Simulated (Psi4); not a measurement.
**InCl2O (SMILES [O][In]([Cl])[Cl]) at UM06-2X/def2-SVPD (core potential)**

Aim: the vertical doublet–quartet gap of InCl2O at UM06-2X/def2-SVPD (core potential), from 2 runs. Input form: a QCSchema input.

The calculation is run with Psi4 1.11.

6 further runs of the same task are left out: 4 that didn't finish, 2 set aside as unsound or not needed.

**1. The structure to begin with**

InCl2O has 4 atoms, charge 0, and is taken as a doublet. SMILES: `[O][In]([Cl])[Cl]`. The shape is that of a PBE0-D4/def2-TZVP optimisation.

Bond lengths: O1–In2 1.989 Å, In2–Cl3 2.293 Å, In2–Cl4 2.293 Å. Angles: O1–In2–Cl3 119.2°, O1–In2–Cl4 119.2°, Cl3–In2–Cl4 121.6°.

**2. The energy at UM06-2X/def2-SVPD (core potential)**

Input file input.json:

```json
{
 "schema_name": "qcschema_input",
 "schema_version": 1,
 "molecule": {
  "schema_name": "qcschema_molecule",
  "schema_version": 2,
  "symbols": ["O", "In", "Cl", "Cl"],
  "geometry": [1.14574095, 1.91618229, 3.15130729, 0.05990432, 0.03023562, 0.08579357, 1.40142089, -4.05346254, -0.46903002, -2.50218636, 1.99309414, -2.80662124],
  "molecular_charge": 0,
  "molecular_multiplicity": 2,
  "fix_symmetry": "c1"
 },
 "driver": "energy",
 "model": {
  "method": "m06-2x",
  "basis": "def2-SVPD"
 },
 "keywords": {
  "reference": "uks",
  "puream": true,
  "e_convergence": 1e-09,
  "d_convergence": 1e-08,
  "scf_type": "pk",
  "dft_radial_points": 99,
  "dft_spherical_points": 590,
  "maxiter": 100
 }
}
```

Run with:

```
psi4 --qcschema input.json -n 1 --memory 2200MB
```

stdout:

```text
Psi4 1.11 release

   => Loading Basis Set <=

    Name: DEF2-SVPD
    Role: ORBITAL
    Keyword: BASIS

    !!!  WARNING: ECP capability is in beta. Please check occupations closely.  !!!

         ---------------------------------------------------------
                                   SCF
                              UKS Reference
                        1 Threads,   2098 MiB Core
         ---------------------------------------------------------

  ==> Geometry <==

    Molecular point group: c1
    Full point group: C1

    Geometry (in Bohr), charge = 0, multiplicity = 2:

       Center              X                  Y                   Z               Mass
    ------------   -----------------  -----------------  -----------------  -----------------
         O            1.211880512505     2.105019265078     3.421591136179    15.994914619570
         IN           0.126043882505     0.219072595078     0.356077416179   114.903878776000
         CL           1.467560452505    -3.864625564922    -0.198746173821    34.968852682000
         CL          -2.436046797495     2.181931115078    -2.536337393821    34.968852682000

  Running in c1 symmetry.

  Rotational constants: A =      0.12034  B =      0.06013  C =      0.04009 [cm^-1]
  Rotational constants: A =   3607.79588  B =   1802.54845  C =   1201.99870 [MHz]
  Nuclear repulsion =  286.555074981075961

  Charge       = 0
  Multiplicity = 2
  Electrons    = 63
  Nalpha       = 32
  Nbeta        = 31

  ==> Algorithm <==

  SCF Algorithm Type is PK.
  DIIS enabled.
  MOM disabled.
  Fractional occupation disabled.
  Guess Type is SAD.
  Energy threshold   = 1.00e-09
  Density threshold  = 1.00e-08
  Integral threshold = 1.00e-12

  ==> Primary Basis <==

  Basis Set: DEF2-SVPD
    Blend: DEF2-SVPD
    Number of shells: 43
    Number of basis functions: 109
    Number of Cartesian functions: 118
    Spherical Harmonics?: true
    Max angular momentum: 2

  Core potential: DEF2-SVPD
    Number of shells: 4
    Number of ECP primitives: 18
    Number of ECP core electrons: 28
    Max angular momentum: 3

  ==> DFT Potential <==

   => LibXC <=

    Version 7.1.2

   => Composite Functional: M06-2X <=

    Deriv               =              1
    GGA                 =           TRUE
    Meta                =           TRUE

    Exchange Hybrid     =           TRUE
    MP2 Hybrid          =          FALSE

   => Exchange Functionals <=

    1.0000   XC_HYB_MGGA_X_M06_2X

   => Exact (HF) Exchange <=

    0.5400               HF

   => Correlation Functionals <=

    1.0000   XC_MGGA_C_M06_2X

   => LibXC Density Thresholds  <==

    XC_MGGA_C_M06_2X:  1.00E-12
    XC_HYB_MGGA_X_M06_2X:  1.00E-15

   => Molecular Quadrature <=

    Radial Scheme          =       TREUTLER
    Pruning Scheme         =           NONE
    Nuclear Scheme         =       TREUTLER

    Blocking Scheme        =         OCTREE
    BS radius alpha        =              1
    Pruning alpha          =              1
    Radial Points          =             99
    Spherical Points       =            590
    Total Points           =         225609
    Total Blocks           =           1804
    Max Points             =            256
    Max Functions          =            103
    Weights Tolerance      =       1.00E-15

  ==> Integral Setup <==

  Using in-core PK algorithm.
   Calculation information:
      Number of atoms:                   4
      Number of AO shells:              43
      Number of primitives:             82
      Number of atomic orbitals:       118
      Number of basis functions:       109

      Integral cutoff                 1.00e-12
      Number of threads:                 1

  Performing in-core PK
  Using 35946020 doubles for integral storage.
  We computed 395251 shell quartets total.
  Whereas there are 447931 unique shell quartets.

  ==> DiskJK: Disk-Based J/K Matrices <==

    J tasked:                  Yes
    K tasked:                  Yes
    wK tasked:                  No
    Memory [MiB]:             1076
    Schwarz Cutoff:          1E-12

  Cached 33.4% of DFT collocation blocks in 0.444 [GiB].

  Minimum eigenvalue in the overlap matrix is 1.6073300988E-03.
  Reciprocal condition number of the overlap matrix is 2.6712428641E-04.
    Using symmetric orthogonalization.

  ==> Pre-Iterations <==

  SCF Guess: Superposition of Atomic Densities via on-the-fly atomic UHF (no occupation information).

   -------------------------
    Irrep   Nso     Nmo
   -------------------------
     A        109     109
   -------------------------
    Total     109     109
   -------------------------

  ==> Iterations <==

                        Total Energy        Delta E     RMS |[F,P]|

   @UKS iter SAD: -1183.97171381216367   -1.18397e+03   0.00000e+00
   @UKS iter   1: -1184.67021684132465   -6.98503e-01   8.91071e-03 ADIIS/DIIS
   @UKS iter   2: -1177.79497773367893    6.87524e+00   2.05600e-02 ADIIS/DIIS
   @UKS iter   3: -1185.03271763910880   -7.23774e+00   4.02635e-03 ADIIS/DIIS
   @UKS iter   4: -1185.19776896384678   -1.65051e-01   4.26667e-03 ADIIS/DIIS
   @UKS iter   5: -1185.26714318098971   -6.93742e-02   2.94277e-03 ADIIS/DIIS
   @UKS iter   6: -1185.30613144041058   -3.89883e-02   1.81943e-03 ADIIS/DIIS
   @UKS iter   7: -1185.33080790752479   -2.46765e-02   3.59827e-04 ADIIS/DIIS
   @UKS iter   8: -1185.33175182788705   -9.43920e-04   1.20547e-04 ADIIS/DIIS
   @UKS iter   9: -1185.33190337720976   -1.51549e-04   3.55428e-05 DIIS
   @UKS iter  10: -1185.33192072345491   -1.73462e-05   1.14751e-05 DIIS
   @UKS iter  11: -1185.33192296001107   -2.23656e-06   6.76277e-06 DIIS
   @UKS iter  12: -1185.33192412852532   -1.16851e-06   3.07250e-06 DIIS
   @UKS iter  13: -1185.33192455886592   -4.30341e-07   1.65090e-06 DIIS
   @UKS iter  14: -1185.33192479180025   -2.32934e-07   1.21316e-06 DIIS
   @UKS iter  15: -1185.33192496038077   -1.68581e-07   8.75622e-07 DIIS
   @UKS iter  16: -1185.33192510322374   -1.42843e-07   5.12996e-07 DIIS
   @UKS iter  17: -1185.33192513815425   -3.49305e-08   4.39540e-07 DIIS
   @UKS iter  18: -1185.33192515521591   -1.70617e-08   4.21776e-07 DIIS
   @UKS iter  19: -1185.33192518657029   -3.13544e-08   3.97021e-07 DIIS
   @UKS iter  20: -1185.33192528558970   -9.90194e-08   3.12324e-07 DIIS
   @UKS iter  21: -1185.33192541034214   -1.24752e-07   1.56990e-07 DIIS
   @UKS iter  22: -1185.33192542680422   -1.64621e-08   7.41475e-08 DIIS
   @UKS iter  23: -1185.33192542842880   -1.62458e-09   1.75422e-08 DIIS
   @UKS iter  24: -1185.33192542843994   -1.11413e-11   1.00396e-08 DIIS
   @UKS iter  25: -1185.33192542844290   -2.95586e-12   1.88901e-09 DIIS
  Energy and wave function converged.

  ==> Post-Iterations <==

   Electrons on quadrature grid:
      Nalpha   =   32.0000002074 ; deviation = 2.074e-07
      Nbeta    =   31.0000003330 ; deviation = 3.330e-07
      Ntotal   =   63.0000005404 ; deviation = 5.404e-07

   @Spin Contamination Metric:   6.983673536E-03
   @S^2 Expected:                7.500000000E-01
   @S^2 Observed:                7.569836735E-01
   @S   Expected:                5.000000000E-01
   @S   Observed:                5.000000000E-01

    Orbital Energies [Eh]
    ---------------------

    Alpha Occupied:

       1A   -102.661513     2A   -102.661496     3A    -19.712225
       4A     -9.828503     5A     -9.828491     6A     -7.554034
       7A     -7.554021     8A     -7.549931     9A     -7.549922
      10A     -7.549548    11A     -7.549538    12A     -4.965578
      13A     -3.347590    14A     -3.341771    15A     -3.338893
      16A     -1.095800    17A     -0.986291    18A     -0.984587
      19A     -0.964422    20A     -0.962102    21A     -0.945197
      22A     -0.905248    23A     -0.896467    24A     -0.530257
      25A     -0.507228    26A     -0.458430    27A     -0.445574
      28A     -0.442253    29A     -0.417198    30A     -0.408128
      31A     -0.407905    32A     -0.404401

    Alpha Virtual:

      33A     -0.079399    34A     -0.046994    35A      0.015064
      36A      0.035413    37A      0.040013    38A      0.054889
      39A      0.065249    40A      0.067001    41A      0.081342
      42A      0.086490    43A      0.095886    44A      0.104855
      45A      0.119853    46A      0.123052    47A      0.131416
      48A      0.141638    49A      0.180005    50A      0.181093
      51A      0.191736    52A      0.194554    53A      0.210821
      54A      0.231096    55A      0.251970    56A      0.261108
      57A      0.261569    58A      0.270352    59A      0.274220
      60A      0.282524    61A      0.285661    62A      0.298174
      63A      0.319915    64A      0.340922    65A      0.353705
      66A      0.395039    67A      0.455419    68A      0.462772
      69A      0.474187    70A      0.483772    71A      0.486069
      72A      0.587396    73A      0.589445    74A      0.626859
      75A      0.672110    76A      0.694065    77A      0.739526
      78A      0.754932    79A      0.865154    80A      0.895382
      81A      1.013773    82A      1.021379    83A      1.023042
      84A      1.025366    85A      1.028881    86A      1.033713
      87A      1.049802    88A      1.055659    89A      1.060178
      90A      1.077124    91A      1.086099    92A      1.099008
      93A      1.142044    94A      1.178000    95A      1.216466
      96A      1.301878    97A      1.414616    98A      1.423166
      99A      1.467224   100A      1.663091   101A      2.814591
     102A      2.822435   103A      2.846428   104A      2.866813
     105A      2.912685   106A     16.090701   107A     17.347522
     108A     17.489292   109A     60.986780

    Beta Occupied:

       1A   -102.661509     2A   -102.661492     3A    -19.694737
       4A     -9.828503     5A     -9.828492     6A     -7.554032
       7A     -7.554018     8A     -7.549956     9A     -7.549947
      10A     -7.549509    11A     -7.549499    12A     -4.965496
      13A     -3.347717    14A     -3.341392    15A     -3.338616
      16A     -1.028716    17A     -0.986418    18A     -0.983534
      19A     -0.964532    20A     -0.962191    21A     -0.927485
      22A     -0.902556    23A     -0.895783    24A     -0.522409
      25A     -0.448446    26A     -0.437896    27A     -0.426054
      28A     -0.408020    29A     -0.404346    30A     -0.399445
      31A     -0.399144

    Beta Virtual:

      32A     -0.119639    33A     -0.074721    34A     -0.044086
      35A      0.015486    36A      0.039108    37A      0.041919
      38A      0.054478    39A      0.069651    40A      0.070754
      41A      0.082669    42A      0.087013    43A      0.096064
      44A      0.105726    45A      0.118345    46A      0.127285
      47A      0.131560    48A      0.141685    49A      0.181495
      50A      0.186028    51A      0.194710    52A      0.199025
      53A      0.216470    54A      0.232857    55A      0.253151
      56A      0.259228    57A      0.261660    58A      0.270643
      59A      0.275112    60A      0.279520    61A      0.283160
      62A      0.298919    63A      0.320112    64A      0.321883
      65A      0.354286    66A      0.388079    67A      0.451994
      68A      0.463804    69A      0.473230    70A      0.482944
      71A      0.483532    72A      0.572811    73A      0.589861
      74A      0.622670    75A      0.668956    76A      0.695099
      77A      0.739601    78A      0.745967    79A      0.864765
      80A      0.895570    81A      1.013800    82A      1.021529
      83A      1.023175    84A      1.025334    85A      1.029006
      86A      1.033893    87A      1.049883    88A      1.060252
      89A      1.060524    90A      1.077520    91A      1.087079
      92A      1.098927    93A      1.162987    94A      1.179451
      95A      1.234520    96A      1.352018    97A      1.418817
      98A      1.422949    99A      1.483576   100A      1.690744
     101A      2.875885   102A      2.891580   103A      2.897690
     104A      2.907884   105A      2.941758   106A     16.090045
     107A     17.347351   108A     17.488985   109A     60.986530

    Final Occupation by Irrep:
              A
    DOCC [    31 ]
    SOCC [     1 ]
    NA   [    32 ]
    NB   [    31 ]

  @UKS Final Energy: -1185.33192542844290

   => Energetics <=

    Nuclear Repulsion Energy =            286.5550749810759612
    One-Electron Energy =               -2279.3168908484221902
    Two-Electron Energy =                 846.4032100504105074
    DFT Exchange-Correlation Energy =     -38.9733196115071365
    Empirical Dispersion Energy =           0.0000000000000000
    VV10 Nonlocal Energy =                  0.0000000000000000
    Total Energy =                      -1185.3319254284429007

  UHF NO Occupations:
  HONO-2 :   30  A 1.9988147
  HONO-1 :   31  A 1.9981663
  HONO-0 :   32  A 1.0000000
  LUNO+0 :   33  A 0.0018337
  LUNO+1 :   34  A 0.0011853
  LUNO+2 :   35  A 0.0003890
  LUNO+3 :   36  A 0.0000776

Computation Completed

Properties will be evaluated at   0.000000,   0.000000,   0.000000 [a0]

Properties computed using the SCF density matrix

 Multipole Moments:

 ------------------------------------------------------------------------------------
     Multipole            Electronic (a.u.)      Nuclear  (a.u.)        Total (a.u.)
 ------------------------------------------------------------------------------------

 L = 1.  Multiply by 2.5417464519 to convert [e a0] to [Debye]
 Dipole X            :          4.0806113           -4.1223022           -0.0416909
 Dipole Y            :          7.0931413           -7.1651270           -0.0719857
 Dipole Z            :         11.5288972          -11.6460658           -0.1171687
 Magnitude           :                                                    0.1436961

 ------------------------------------------------------------------------------------

	total time  =         96 seconds =       1.60 minutes

    Psi4 run time: 0:01:36.31
```

The result, in JSON:

```text
{
 "driver": "energy",
 "model": {
  "method": "m06-2x",
  "basis": "def2-SVPD"
 },
 "success": true,
 "return_result": -1185.331925428443,
 "properties": {
  "calcinfo_nbasis": 109,
  "calcinfo_nmo": 109,
  "calcinfo_nalpha": 32,
  "calcinfo_nbeta": 31,
  "calcinfo_natom": 4,
  "nuclear_repulsion_energy": 286.55507498107596,
  "return_energy": -1185.331925428443,
  "scf_one_electron_energy": -2279.316890848422,
  "scf_two_electron_energy": 846.4032100504105,
  "scf_xc_energy": -38.97331961150714,
  "scf_dipole_moment": [-0.041690912005034164, -0.07198571100271156, -0.11716866745112497],
  "scf_total_energy": -1185.331925428443,
  "scf_iterations": 25
 }
}
```

Run time: 98 s. Hardware: 1 thread of Intel Xeon Platinum 8259CL at 2.50GHz (Skylake/Cascade Lake), shared host; peak memory 0.94 GiB.

[end of part 1 of 2]
